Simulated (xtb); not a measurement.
# GFN2-xTB run of CH8O2Si2 (SMILES CO[SiH2]O[SiH3]), part 2 of 2

xtb 6.7.1. Earlier steps stand in the parts before.

### Step 3. The doublet cation

Contents of coord:

```
$coord
     -2.338536079224     -1.173330950780      3.193259205393  c
     -0.383047485462     -2.334000736525      1.803932558568  o
      2.189058742766     -0.882691072813      0.912359772969  si
      1.621573987541      1.314871437515     -1.176165539967  o
      0.379079060600      1.884812836702     -3.950472463530  si
     -3.517158263153     -2.652041643300      4.015290069605  h
     -1.593039123060      0.002078698737      4.727905791201  h
     -3.517725180991      0.007558904499      1.970795375372  h
      3.816490881294     -2.867092476282     -0.193696927774  h
      3.373728050294      0.413283103456      3.098772899161  h
      1.376854454402      4.334842757279     -4.875115456310  h
      1.048231081330     -0.151556035195     -5.766310296683  h
     -2.416770740784      2.037313734959     -3.732776013973  h
$end
```

Run with:

```sh
$ xtb coord --chrg 1 --uhf 1 --gfn 2 --grad --json | tee xtb.out
```

Log:

```text
* xtb version 6.7.1
   ID    Z sym.   atoms
    1    6 c      1
    2    8 o      2, 4
    3   14 si     3, 5
    4    1 h      6-13

           -------------------------------------------------
          |                Calculation Setup                |
           -------------------------------------------------

          program call               : xtb coord --chrg 1 --uhf 1 --gfn 2 --grad --json
          coordinate file            : coord
          omp threads                :                     1

           -------------------------------------------------
          |                 G F N 2 - x T B                 |
           -------------------------------------------------

      * Hamiltonian:
        H0-scaling (s, p, d)           1.850000    2.230000    2.230000
        zeta-weighting                 0.500000
      * Dispersion:
        s8                             2.700000
        a1                             0.520000
        a2                             5.000000
        s9                             5.000000
      * Repulsion:
        kExp                           1.500000    1.000000
        rExp                           1.000000
      * Coulomb:
        alpha                          2.000000
        third order                    shell-resolved
        anisotropic                    true
        a3                             3.000000
        a5                             4.000000
        cn-shift                       1.200000
        cn-exp                         4.000000
        max-rad                        5.000000

          ...................................................
          :                      SETUP                      :
          :.................................................:
          :  # basis functions                  40          :
          :  # atomic orbitals                  38          :
          :  # shells                           20          :
          :  # electrons                        31          :
          :  max. iterations                   250          :
          :  Hamiltonian                  GFN2-xTB          :
          :  restarted?                      false          :
          :  GBSA solvation                  false          :
          :  PC potential                    false          :
          :  electronic temp.          300.0000000     K    :
          :  accuracy                    1.0000000          :
          :  -> integral cutoff          0.2500000E+02      :
          :  -> integral neglect         0.1000000E-07      :
          :  -> SCF convergence          0.1000000E-05 Eh   :
          :  -> wf. convergence          0.1000000E-03 e    :
          :  Broyden damping             0.4000000          :
          :  net charge                          1          :
          :  unpaired electrons                  1          :
          ...................................................

 iter      E             dE          RMSdq      gap      omega  full diag
   1    -17.4596485 -0.174596E+02  0.730E+00    6.79       0.0  T
   2    -17.5161257 -0.564771E-01  0.440E+00    5.43       1.0  T
   3    -17.4613629  0.547628E-01  0.257E+00    4.15       1.0  T
   4    -17.5459078 -0.845449E-01  0.290E+00    5.80       1.0  T
   5    -17.5546326 -0.872482E-02  0.193E+00    5.69       1.0  T
   6    -17.5675190 -0.128864E-01  0.244E+00    5.92       1.0  T
   7    -17.5669800  0.539070E-03  0.169E+00    5.92       1.0  T
   8    -17.5887333 -0.217534E-01  0.116E+00    5.86       1.0  T
   9    -17.5933228 -0.458944E-02  0.605E-01    5.88       1.0  T
  10    -17.5932877  0.350084E-04  0.663E-01    5.89       1.0  T
  11    -17.5961248 -0.283707E-02  0.193E-01    5.92       1.0  T
  12    -17.5961141  0.107202E-04  0.102E-01    5.93       1.0  T
  13    -17.5959614  0.152723E-03  0.146E-01    5.91       1.0  T
  14    -17.5962364 -0.274990E-03  0.349E-02    5.92       1.0  T
  15    -17.5962376 -0.126437E-05  0.245E-02    5.92       1.1  T
  16    -17.5962391 -0.146829E-05  0.123E-02    5.92       2.3  T
  17    -17.5962392 -0.113826E-06  0.575E-03    5.92       4.8  T
  18    -17.5962394 -0.180802E-06  0.231E-03    5.92      12.0  T
  19    -17.5962394 -0.536218E-07  0.943E-04    5.92      29.4  T
  20    -17.5962394 -0.436731E-08  0.374E-04    5.92      74.1  T

   *** convergence criteria satisfied after 20 iterations ***

         #    Occupation            Energy/Eh            Energy/eV
      -------------------------------------------------------------
         1        2.0000           -0.9858443             -26.8262
       ...           ...                  ...                  ...
        10        2.0000           -0.6806103             -18.5203
        11        2.0000           -0.6605279             -17.9739
        12        2.0000           -0.6091205             -16.5750
        13        2.0000           -0.6062410             -16.4967
        14        1.9967           -0.5996172             -16.3164
        15        1.6841           -0.5949263             -16.1888
        16        1.3192           -0.5934724             -16.1492 (HOMO)
        17                         -0.3758731             -10.2280 (LUMO)
        18                         -0.3649702              -9.9313
        19                         -0.3584911              -9.7550
        20                         -0.3472799              -9.4500
        21                         -0.3176566              -8.6439
       ...                                ...                  ...
        38                          0.6672430              18.1566
      -------------------------------------------------------------
                  HL-Gap            0.2175994 Eh            5.9212 eV
             Fermi-level           -0.5394324 Eh          -14.6787 eV

 SCC (total)                   0 d,  0 h,  0 min,  0.022 sec
 SCC setup                      ...        0 min,  0.000 sec (  0.669%)
 Dispersion                     ...        0 min,  0.000 sec (  0.440%)
 classical contributions        ...        0 min,  0.000 sec (  0.153%)
 integral evaluation            ...        0 min,  0.003 sec ( 11.227%)
 iterations                     ...        0 min,  0.014 sec ( 61.708%)
 molecular gradient             ...        0 min,  0.005 sec ( 24.377%)
 printout                       ...        0 min,  0.000 sec (  1.279%)

         :::::::::::::::::::::::::::::::::::::::::::::::::::::
         ::                     SUMMARY                     ::
         :::::::::::::::::::::::::::::::::::::::::::::::::::::
         :: total energy             -17.463220557960 Eh    ::
         :: gradient norm              0.033852113264 Eh/a0 ::
         :: HOMO-LUMO gap              5.921179861299 eV    ::
         ::.................................................::
         :: SCC energy               -17.596221901930 Eh    ::
         :: -> isotropic ES            0.136024996119 Eh    ::
         :: -> anisotropic ES         -0.003572215788 Eh    ::
         :: -> anisotropic XC          0.004611516099 Eh    ::
         :: -> dispersion             -0.006463416611 Eh    ::
         :: repulsion energy           0.133001343970 Eh    ::
         :: add. restraining           0.000000000000 Eh    ::
         :: total charge               1.000000000000 e     ::
         :::::::::::::::::::::::::::::::::::::::::::::::::::::

           -------------------------------------------------
          |                Property Printout                |
           -------------------------------------------------

    * Orbital Energies and Occupations

         #    Occupation            Energy/Eh            Energy/eV
      -------------------------------------------------------------
         1        2.0000           -0.9858443             -26.8262
       ...           ...                  ...                  ...
         4        2.0000           -0.8031125             -21.8538
         5        2.0000           -0.7628014             -20.7569
         6        2.0000           -0.7107355             -19.3401
         7        2.0000           -0.7066846             -19.2299
         8        2.0000           -0.7018024             -19.0970
         9        2.0000           -0.6839046             -18.6100
        10        2.0000           -0.6806103             -18.5203
        11        2.0000           -0.6605279             -17.9739
        12        2.0000           -0.6091205             -16.5750
        13        2.0000           -0.6062410             -16.4967
        14        1.9967           -0.5996172             -16.3164
        15        1.6841           -0.5949263             -16.1888
        16        1.3192           -0.5934724             -16.1492 (HOMO)
        17                         -0.3758731             -10.2280 (LUMO)
        18                         -0.3649702              -9.9313
        19                         -0.3584911              -9.7550
        20                         -0.3472799              -9.4500
        21                         -0.3176566              -8.6439
        22                         -0.3081347              -8.3848
        23                         -0.2442664              -6.6468
        24                         -0.2323472              -6.3225
        25                         -0.1680967              -4.5741
        26                         -0.1173148              -3.1923
        27                         -0.0629370              -1.7126
       ...                                ...                  ...
        38                          0.6672430              18.1566
      -------------------------------------------------------------
                  HL-Gap            0.2175994 Eh            5.9212 eV
             Fermi-level           -0.5394324 Eh          -14.6787 eV

     #   Z          covCN         q      C6AA      α(0)
     1   6 c        3.703     0.013    20.515     6.476
     2   8 o        1.620    -0.285    18.775     5.848
     3  14 si       3.541     0.605    96.679    18.952
     4   8 o        1.539    -0.375    20.454     6.101
     5  14 si       3.600     0.552    96.828    18.899
     6   1 h        0.924     0.121     1.609     1.984
     7   1 h        0.924     0.082     1.960     2.189
     8   1 h        0.924     0.090     1.876     2.142
     9   1 h        0.914     0.047     2.360     2.403
    10   1 h        0.912     0.059     2.209     2.325
    11   1 h        0.912     0.052     2.295     2.370
    12   1 h        0.911     0.026     2.645     2.544
    13   1 h        0.911     0.014     2.824     2.629

 Mol. C6AA /au·bohr⁶  :       1972.814554
 Mol. C8AA /au·bohr⁸  :      72237.928939
 Mol. α(0) /au        :         74.862313

Wiberg/Mayer (AO) data.
largest (>0.10) Wiberg bond orders for each atom

 ---------------------------------------------------------------------------
     #   Z sym  total        # sym  WBO       # sym  WBO       # sym  WBO
 ---------------------------------------------------------------------------
     1   6 c    3.865 --     2 o    0.978     7 h    0.967     8 h    0.947
                             6 h    0.942
     2   8 o    2.325 --     3 si   1.182     1 c    0.978
     3  14 si   3.885 --     2 o    1.182     4 o    1.078     9 h    0.766
                            10 h    0.755
     4   8 o    2.383 --     5 si   1.101     3 si   1.078
     5  14 si   3.576 --     4 o    1.101    13 h    0.810    12 h    0.787
                            11 h    0.760
     6   1 h    0.963 --     1 c    0.942
     7   1 h    0.982 --     1 c    0.967
     8   1 h    0.967 --     1 c    0.947
     9   1 h    0.913 --     3 si   0.766
    10   1 h    0.903 --     3 si   0.755
    11   1 h    0.877 --     5 si   0.760
    12   1 h    0.925 --     5 si   0.787
    13   1 h    0.903 --     5 si   0.810
 ---------------------------------------------------------------------------

Topologies differ in total number of bonds
Writing topology from bond orders to xtbtopo.mol

molecular dipole:
                 x           y           z       tot (Debye)
 q only:        0.577       0.487      -0.895
   full:        0.591       0.544      -0.842       2.957
molecular quadrupole (traceless):
                xx          xy          yy          xz          yz          zz
 q only:       -2.258      -1.302      -8.071      -2.308      -7.841      10.329
  q+dip:       -2.679      -0.491      -6.960      -2.347      -6.247       9.640
   full:       -2.497      -1.174      -7.970      -2.571      -7.439      10.468

           -------------------------------------------------
          | TOTAL ENERGY              -17.463220557960 Eh   |
          | GRADIENT NORM               0.033852113264 Eh/α |
          | HOMO-LUMO GAP               5.921179861299 eV   |
           -------------------------------------------------

------------------------------------------------------------------------
------------------------------------------------------------------------
 total:
 * wall-time:     0 d,  0 h,  0 min,  0.042 sec
 *  cpu-time:     0 d,  0 h,  0 min,  0.042 sec
 * ratio c/w:     0.998 speedup
 SCF:
 * wall-time:     0 d,  0 h,  0 min,  0.023 sec
 *  cpu-time:     0 d,  0 h,  0 min,  0.023 sec
 * ratio c/w:     0.999 speedup
```

Standard error:

```text
normal termination of xtb
```

It took 0.09 s on 1 thread of AMD EPYC, shared host.

### Step 4. What came out

The summary covers parts 1 to 2.

Level: GFN2-xTB.

```
                                          quantity          value
                    singlet CH8O2Si2: total energy   -17.96631 Eh
                   singlet CH8O2Si2: dipole moment         1.14 D
                     singlet CH8O2Si2: HOMO energy      -11.22 eV
                     singlet CH8O2Si2: LUMO energy       -5.10 eV
                   singlet CH8O2Si2: HOMO–LUMO gap        6.12 eV
               singlet CH8O2Si2: dispersion energy  -21.42 kJ/mol
        singlet CH8O2Si2: largest force on an atom     0.595 eV/Å
  singlet CH8O2Si2: mean polarisability (D4 model)     82.2 bohr³
                      doublet cation: total energy   -17.46322 Eh
       doublet cation: HOMO energy (partly filled)      -16.15 eV
                       doublet cation: LUMO energy      -10.23 eV
                 doublet cation: dispersion energy  -16.97 kJ/mol
          doublet cation: largest force on an atom     1.115 eV/Å
    doublet cation: mean polarisability (D4 model)     74.9 bohr³
vertical ionisation energy (to the doublet cation)      13.690 eV
```

Removing an electron at fixed nuclei costs 13.69 eV (316 kcal/mol). The largest force (singlet CH8O2Si2) is 0.60 eV/Å: the shape isn't a stationary point for this species at this level. No empirical shift is applied, and without it xTB methods put this difference several eV too high. Mulliken charges (singlet CH8O2Si2) run from -0.44 on O4 to +0.59 on Si3.
